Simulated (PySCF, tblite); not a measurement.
# bromotrifluoroethene (C2BrF3): isotopologues and vibrational averages

Aim: rotational constants, zero-point energies and shieldings of isotopologues of bromotrifluoroethene (C2BrF3) (`FC(F)=C(F)Br`).

Programs: PySCF 2.14.0 with density-fitted response routines of our own, and tblite 0.8.0. All values are computed, except where a source is named. Atoms count from 0 throughout.

## 1. The molecule as given

6 atoms, charge 0, multiplicity 1; geometry from: force field or distance geometry start.

Bonds of the start (Å): C1–C3 1.35, C1–F2 1.30, C3–Br5 1.90, C3–F4 1.30, F0–C1 1.39.

## 2. GFN2-xTB relaxation, lowest of a short conformer search

What the job is given:

```
{"job": {"xc": "GFN2-xTB", "basis": "xTB", "kind": "relax"}, "charge": 0, "multiplicity": 1}
F     -0.072800    -0.557100     1.633900
C     -0.455200    -0.471000     0.295500
F     -1.390400    -1.284300    -0.100900
C      0.260000     0.386100    -0.464000
F      0.015300     0.492800    -1.737700
Br     1.655700     1.441600     0.286900
```

On the command line:

```
> OMP_NUM_THREADS=1 python ens_run.py task.json out
```

One launch serves the whole session.

The program printed:

```text
step      E/eV     max force
  0    -612.30119    2.609
  1    -612.41111    1.152
  2    -612.43803    1.103
  3    -612.45682    0.514
  4    -612.46953    0.235
  5    -612.47340    0.233
  6    -612.47647    0.204
  7    -612.47797    0.147
  8    -612.47937    0.151
  9    -612.48050    0.131
 10    -612.48155    0.098
 11    -612.48227    0.073
 12    -612.48275    0.070
 13    -612.48313    0.063
 14    -612.48356    0.079
 15    -612.48394    0.073
 16    -612.48410    0.038
 17    -612.48415    0.018
 18    -612.48416    0.016
 19    -612.48418    0.014
 20    -612.48419    0.005
 21    -612.48419    0.003
```

Gain 0.183 eV; displacement 0.07 Å root mean square.

## 3. Tight optimisation and Hessian

What the job is given:

```
{"job": {"xc": "PBE0", "basis": "pcSseg-1", "grid": 2, "temperatures": [500, 1000], "kind": "geom"}, "charge": 0, "multiplicity": 1}
F     -0.170018    -0.626654     1.623835
C     -0.398373    -0.469653     0.334031
F     -1.372819    -1.254333    -0.088748
C      0.279489     0.378799    -0.434336
F      0.017687     0.505889    -1.730051
Br     1.656524     1.473914     0.208971
```

The program printed:

```text
step   0  E = -80242.6451242 eV  max force = 0.44771
step   1  E = -80242.6583432 eV  max force = 0.13570
step   2  E = -80242.6594151 eV  max force = 0.03615
step   3  E = -80242.6594945 eV  max force = 0.00963
step   4  E = -80242.6595024 eV  max force = 0.00313
step   5  E = -80242.6595027 eV  max force = 0.00074
step   6  E = -80242.6595027 eV  max force = 0.00074
step   7  E = -80242.6595027 eV  max force = 0.00041
harmonic wavenumbers (cm-1): 159.6 165.4 317.1 372.1 374.3 517.5 575.7 684.8 1057.6 1244.1 1378.7 1860.8
```

Wall time 5.5 min (1 thread of Arm Neoverse V1, shared host); peak memory 0.66 GiB.

## 4. Displacements along the modes, parent

What the job is given:

```
{"job": {"xc": "PBE0", "basis": "pcSseg-1", "grid": 2, "temperatures": [500, 1000], "kind": "vib", "mass_numbers": [19, 12, 19, 12, 19, 79]}, "charge": 0, "multiplicity": 1}
F     -0.175020    -0.630379     1.621123
C     -0.391645    -0.465446     0.340439
F     -1.354872    -1.231374    -0.111040
C      0.284351     0.380406    -0.423273
F     -0.000133     0.485128    -1.715218
Br     1.649809     1.469626     0.201670
```

The program printed:

```text
mode    cm-1    km/mol   phi_rrr   E(+)/cm-1  E(-)/cm-1
  1    159.57     0.09      -0.7      28.97      28.81
  2    165.40     1.87     -13.0      29.44      30.31
  3    317.14     2.40       3.6      57.28      56.99
  4    372.10     0.50      -5.2      66.99      67.41
  5    374.34     0.41      34.5      68.66      66.15
  6    517.54     1.41     -12.3      92.73      93.61
  7    575.70     4.12      -1.5     103.71     103.87
  8    684.80     5.18     -51.9     121.41     125.15
  9   1057.59   221.83      54.4     192.40     188.49
 10   1244.14   225.51     321.2     236.04     212.94
 11   1378.69   186.69     -30.4     247.47     249.64
 12   1860.75    99.35    -383.0     321.70     349.25
```

It took 4.6 min on 1 thread of Arm Neoverse V1, shared host; peak memory 0.64 GiB.

## 5. Displacements along the modes, 13C at atom 1

What the job is given:

```
{"job": {"xc": "PBE0", "basis": "pcSseg-1", "grid": 2, "temperatures": [500, 1000], "kind": "vib", "mass_numbers": [19, 13, 19, 12, 19, 79]}, "charge": 0, "multiplicity": 1}
F     -0.175020    -0.630379     1.621123
C     -0.391645    -0.465446     0.340439
F     -1.354872    -1.231374    -0.111040
C      0.284351     0.380406    -0.423273
F     -0.000133     0.485128    -1.715218
Br     1.649809     1.469626     0.201670
```

The program printed:

```text
mode    cm-1    km/mol   phi_rrr   E(+)/cm-1  E(-)/cm-1
  1    159.55     0.09       0.7      28.81      28.97
  2    165.20     1.86     -13.0      29.40      30.27
  3    316.78     2.44       3.2      57.20      56.94
  4    369.45     0.56      -2.9      66.59      66.85
  5    373.11     0.41      35.3      68.47      65.90
  6    515.81     1.53     -12.7      92.40      93.31
  7    560.64     3.78       1.4     101.15     101.01
  8    682.15     5.57     -50.7     120.97     124.64
  9   1053.46   223.47     -63.6     187.42     191.99
 10   1238.85   218.59    -312.1     212.30     234.74
 11   1338.97   179.77     -37.5     240.05     242.74
 12   1821.19    83.41    -372.8     314.92     341.74
```

Wall time 4.5 min (1 thread of Arm Neoverse V1, shared host); peak memory 0.64 GiB.

## 6. Displacements along the modes, 81Br at atom 5

What the job is given:

```
{"job": {"xc": "PBE0", "basis": "pcSseg-1", "grid": 2, "temperatures": [500, 1000], "kind": "vib", "mass_numbers": [19, 12, 19, 12, 19, 81]}, "charge": 0, "multiplicity": 1}
F     -0.175020    -0.630379     1.621123
C     -0.391645    -0.465446     0.340439
F     -1.354872    -1.231374    -0.111040
C      0.284351     0.380406    -0.423273
F     -0.000133     0.485128    -1.715218
Br     1.649809     1.469626     0.201670
```

The program printed:

```text
mode    cm-1    km/mol   phi_rrr   E(+)/cm-1  E(-)/cm-1
  1    159.44     0.09      -0.7      28.95      28.79
  2    164.92     1.86     -12.9      29.36      30.22
  3    316.88     2.39       3.8      57.24      56.94
  4    372.02     0.50     -15.3      66.57      67.71
  5    372.76     0.43      24.5      68.01      66.21
  6    517.52     1.41     -12.3      92.72      93.60
  7    575.69     4.12      -1.5     103.71     103.87
  8    684.58     5.20     -51.7     121.38     125.11
  9   1057.45   221.74      54.6     192.38     188.45
 10   1244.12   225.54     321.2     236.04     212.94
 11   1378.69   186.68     -30.4     247.47     249.65
 12   1860.75    99.37    -383.0     321.70     349.25
```

Run time: 4.5 min. Hardware: 1 thread of Arm Neoverse V1, shared host; peak memory 0.64 GiB.

## 7. Vibrational averages by isotopologue

What the job is given:

```
{"job": {"xc": "PBE0", "basis": "pcSseg-1", "grid": 2, "temperatures": [500, 1000], "kind": "iso"}, "charge": 0, "multiplicity": 1}
F     -0.175020    -0.630379     1.621123
C     -0.391645    -0.465446     0.340439
F     -1.354872    -1.231374    -0.111040
C      0.284351     0.380406    -0.423273
F     -0.000133     0.485128    -1.715218
Br     1.649809     1.469626     0.201670
```

The program printed:

```text
parent
  Be/MHz 4322.524 1435.099 1077.398
  B0/MHz 4306.034 1429.842 1072.878
  ZPE/cm-1 4353.9
  <sigma>(0 K)/ppm 286.335 20.033 265.227 48.956 321.211 2074.598
13C at atom 1
  Be/MHz 4320.076 1426.691 1072.501
  B0/MHz 4303.808 1421.516 1068.047
  ZPE/cm-1 4297.6
  <sigma>(0 K)/ppm 286.443 20.072 265.348 48.991 321.293 2074.835
81Br at atom 5
  Be/MHz 4320.84 1420.123 1068.832
  B0/MHz 4304.348 1414.932 1064.357
  ZPE/cm-1 4352.4
  <sigma>(0 K)/ppm 286.336 20.033 265.228 48.958 321.215 2074.651
```

Rotational constants (MHz) at equilibrium and in the ground state:

```csv
isotopologue,Be,B0,zero-point change (cm⁻¹)
parent,"4322.5, 1435.1, 1077.4","4306.0, 1429.8, 1072.9",0.0
13C at atom 1,"4320.1, 1426.7, 1072.5","4303.8, 1421.5, 1068.0",-56.3
81Br at atom 5,"4320.8, 1420.1, 1068.8","4304.3, 1414.9, 1064.4",-1.5
```

Shieldings of the first species (ppm): at equilibrium, the vibrational parts at 0 K, and the averages:

```csv
atom,equilibrium,anharmonic,harmonic,0 K,500 K,1000 K
F0,293.31,-1.36,-5.61,286.34,283.23,277.30
C1,22.63,-0.93,-1.66,20.03,19.09,17.15
F2,272.87,-1.60,-6.05,265.23,262.07,255.88
C3,52.08,-1.21,-1.91,48.96,47.61,44.84
F4,329.64,-1.99,-6.44,321.21,317.30,309.56
Br5,2107.70,-10.55,-22.56,2074.60,2047.43,2002.38
```

Isotope effects on the shieldings at 0 K (ppb; positive means more shielded):

```csv
atom,13C at atom 1,81Br at atom 5
F0,108,1
C1,39,0
F2,121,0
C3,36,2
F4,82,4
Br5,237,54
```

## 8. Tight optimisation and Hessian, xc LDA; basis def2-SVP; conv 1e-11

What the job is given:

```
{"job": {"xc": "LDA", "basis": "def2-SVP", "grid": 2, "temperatures": [500, 1000], "j": false, "conv": 1e-11, "kind": "geom"}, "charge": 0, "multiplicity": 1}
F     -0.170018    -0.626654     1.623835
C     -0.398373    -0.469653     0.334031
F     -1.372819    -1.254333    -0.088748
C      0.279489     0.378799    -0.434336
F      0.017687     0.505889    -1.730051
Br     1.656524     1.473914     0.208971
```

The program printed:

```text
step   0  E = -80086.8455696 eV  max force = 1.04847
step   1  E = -80086.8762857 eV  max force = 0.25175
step   2  E = -80086.8778215 eV  max force = 0.01876
step   3  E = -80086.8778452 eV  max force = 0.00531
step   4  E = -80086.8778465 eV  max force = 0.00063
step   5  E = -80086.8778465 eV  max force = 0.00063
step   6  E = -80086.8778466 eV  max force = 0.00023
harmonic wavenumbers (cm-1): 154.9 157.0 306.9 357.9 369.1 510.2 557.7 680.8 1050.3 1276.3 1403.7 1830.1
```

Run time: 4 min. Hardware: 1 thread of Arm Neoverse V1, shared host; peak memory 0.39 GiB.

## 9. Displacements along the modes, xc LDA; basis def2-SVP; conv 1e-11; parent

What the job is given:

```
{"job": {"xc": "LDA", "basis": "def2-SVP", "grid": 2, "temperatures": [500, 1000], "j": false, "conv": 1e-11, "kind": "vib", "mass_numbers": [19, 12, 19, 12, 19, 79]}, "charge": 0, "multiplicity": 1}
F     -0.166264    -0.620809     1.616741
C     -0.394687    -0.468921     0.343253
F     -1.353918    -1.233513    -0.101733
C      0.282417     0.383570    -0.440076
F      0.003480     0.490168    -1.720609
Br     1.641461     1.457467     0.216125
```

The program printed:

```text
mode    cm-1    km/mol   phi_rrr   E(+)/cm-1  E(-)/cm-1
  1    154.95     0.16       0.3      27.98      28.12
  2    157.00     1.51      17.2      29.00      27.73
  3    306.87     1.76      -4.8      55.13      55.44
  4    357.88     0.02       1.9      64.77      64.60
  5    369.08     0.43     -35.3      65.20      67.72
  6    510.24     1.00      -9.4      91.51      92.19
  7    557.71     1.96      -2.4     100.49     100.68
  8    680.81     7.06      51.1     124.40     120.73
  9   1050.34   193.25     -48.6     187.38     190.89
 10   1276.27   208.82    -324.5     218.62     241.97
 11   1403.67   176.13     -25.1     252.22     254.02
 12   1830.06    85.66    -357.3     317.08     342.78
```

Wall time 2.9 min (1 thread of Arm Neoverse V1, shared host); peak memory 0.51 GiB.

## 10. Displacements along the modes, xc LDA; basis def2-SVP; conv 1e-11; 13C at atom 1

What the job is given:

```
{"job": {"xc": "LDA", "basis": "def2-SVP", "grid": 2, "temperatures": [500, 1000], "j": false, "conv": 1e-11, "kind": "vib", "mass_numbers": [19, 13, 19, 12, 19, 79]}, "charge": 0, "multiplicity": 1}
F     -0.166264    -0.620809     1.616741
C     -0.394687    -0.468921     0.343253
F     -1.353918    -1.233513    -0.101733
C      0.282417     0.383570    -0.440076
F      0.003480     0.490168    -1.720609
Br     1.641461     1.457467     0.216125
```

The program printed:

```text
mode    cm-1    km/mol   phi_rrr   E(+)/cm-1  E(-)/cm-1
  1    154.92     0.18       0.2      27.97      28.11
  2    156.83     1.49      17.1      28.96      27.70
  3    306.47     1.79       4.5      55.35      55.06
  4    355.19     0.02      -1.5      64.12      64.27
  5    367.82     0.43      35.4      67.49      64.97
  6    508.62     1.09       9.9      91.92      91.20
  7    543.35     1.84      -2.2      97.90      98.08
  8    677.91     7.44      50.0     123.84     120.25
  9   1047.19   193.97      56.1     190.59     186.55
 10   1269.76   201.78    -310.9     217.91     240.28
 11   1363.52   171.23      34.9     247.13     244.62
 12   1791.61    72.53    -345.5     310.56     335.42
```

Wall time 2.9 min (1 thread of Arm Neoverse V1, shared host); peak memory 0.53 GiB.

## 11. Vibrational averages by isotopologue, second settings

What the job is given:

```
{"job": {"xc": "LDA", "basis": "def2-SVP", "grid": 2, "temperatures": [500, 1000], "j": false, "conv": 1e-11, "kind": "iso"}, "charge": 0, "multiplicity": 1}
F     -0.166264    -0.620809     1.616741
C     -0.394687    -0.468921     0.343253
F     -1.353918    -1.233513    -0.101733
C      0.282417     0.383570    -0.440076
F      0.003480     0.490168    -1.720609
Br     1.641461     1.457467     0.216125
```

The program printed:

```text
parent
  Be/MHz 4299.293 1450.345 1084.496
  B0/MHz 4283.976 1444.76 1079.845
  ZPE/cm-1 4327.4
  <sigma>(0 K)/ppm 286.214 34.791 271.601 58.127 319.678 2095.220
13C at atom 1
  Be/MHz 4296.786 1441.782 1079.543
  B0/MHz 4281.683 1436.283 1074.959
  ZPE/cm-1 4271.6
  <sigma>(0 K)/ppm 286.321 34.831 271.721 58.159 319.764 2095.474
```

Wall time 10 min (1 thread of Arm Neoverse V1, shared host); peak memory 0.66 GiB. This counts the runs that the step sums up.

Rotational constants (MHz) at equilibrium and in the ground state:

```csv
isotopologue,Be,B0,zero-point change (cm⁻¹)
parent,"4299.3, 1450.3, 1084.5","4284.0, 1444.8, 1079.8",0.0
13C at atom 1,"4296.8, 1441.8, 1079.5","4281.7, 1436.3, 1075.0",-55.9
```

Shieldings of the first species (ppm): at equilibrium, the vibrational parts at 0 K, and the averages:

```csv
atom,equilibrium,anharmonic,harmonic,0 K,500 K,1000 K
F0,292.91,-1.22,-5.48,286.21,283.24,277.57
C1,37.42,-0.96,-1.67,34.79,33.78,31.75
F2,279.24,-1.57,-6.07,271.60,268.14,261.60
C3,61.07,-1.20,-1.74,58.13,56.75,54.00
F4,327.86,-1.91,-6.27,319.68,315.48,307.52
Br5,2128.90,-9.48,-24.20,2095.22,2067.08,2020.63
```

Isotope effects on the shieldings at 0 K (ppb; positive means more shielded):

```csv
atom,13C at atom 1
F0,107
C1,40
F2,120
C3,33
F4,86
Br5,254
```

## 12. What came out

```
                   quantity                       value
                point group                          Cs
    B0 of the first species  4306.0, 1429.8, 1072.9 MHz
          zero-point energy                   4354 cm⁻¹
zero-point change of σ(Br5)                  -33.10 ppm
```

In words: Zero-point motion changes the shielding of Br5 most, by -33.10 ppm. The largest secondary isotope effect is 237 ppb on Br5, 2 bonds from the change (13C at atom 1). The job flags a low mode; perturbation theory is less sure for low modes. Spin-orbit coupling is left out, which matters at and beside the heavy atoms.
